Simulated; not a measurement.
# RaCl2: the cost of one run

Program: an electronic-structure code. Level of theory: DFT PBE+D3(BJ), scalar-relativistic, plane waves, PAW. These are calculated values, not measurements.

## 1. The system as given

The structure is trigonal, space group P-3m1 (No. 164). The conventional cell has a = 4.919 Å, b = 4.919 Å, c = 5.335 Å, α = 90.00°, β = 90.00°, γ = 120.00°. Around Ra (site symmetry -3m) lie 6 Cl at 3.16 Å. Around Cl (site symmetry 3m) lie 3 Ra at 3.16 Å.

As a file:

```xyz
3
Lattice="4.9187 0.0000 0.0000 -2.4594 4.2598 0.0000 0.0000 0.0000 5.3349" Properties=species:S:1:pos:R:3 pbc="T T T"
Ra    0.0000    0.0000    0.0000
Cl    0.0000    2.8398    1.3862
Cl    2.4594    1.4199    3.9487
```

This cell was relaxed beforehand with the same method: volume 37.26 Å³/atom, gap on the mesh 4.62 eV.

## 2. Band edges and mean potential of the bulk

File input.yaml:

```yaml
crystal:
  lattice:
    - [4.9187470583, -1.0e-10, 0.0]
    - [-2.4593735291, 4.2597599073, 0.0]
    - [0.0, 0.0, 5.3349013958]
  atoms:
    - { symbol: Ra, position: [0.0, 0.0, 0.0] }
    - { symbol: Cl, position: [0.3333333333, 0.6666666667, 0.2598375223] }
    - { symbol: Cl, position: [0.6666666667, 0.3333333333, 0.7401624777] }
basis:
  ecutwfc: 600
  ecutrho_ratio: 5
kpoints:
  mp_grid: { grid: [6, 6, 4] }
  band_path: { path: [VBM, CBM], npoints: 2 }
hamiltonian:
  xc: pbe
  dispersion: d3bj
scf:
  occupations: { method: gaussian, width: 0.02 }
output:
  forces: true
  stress: true
  eigenvalues: true
```

On the command line:

```sh
$ dft run input.yaml --threads 2 --pin off --max-ram 5632MiB --backend cpu --events-out ev --progress --plain --runs-dir out
```

Q: Estimate wall time and peak memory on 2 threads of Arm Neoverse V2, shared host.

About 11 s, with a peak of 0.6 GiB.
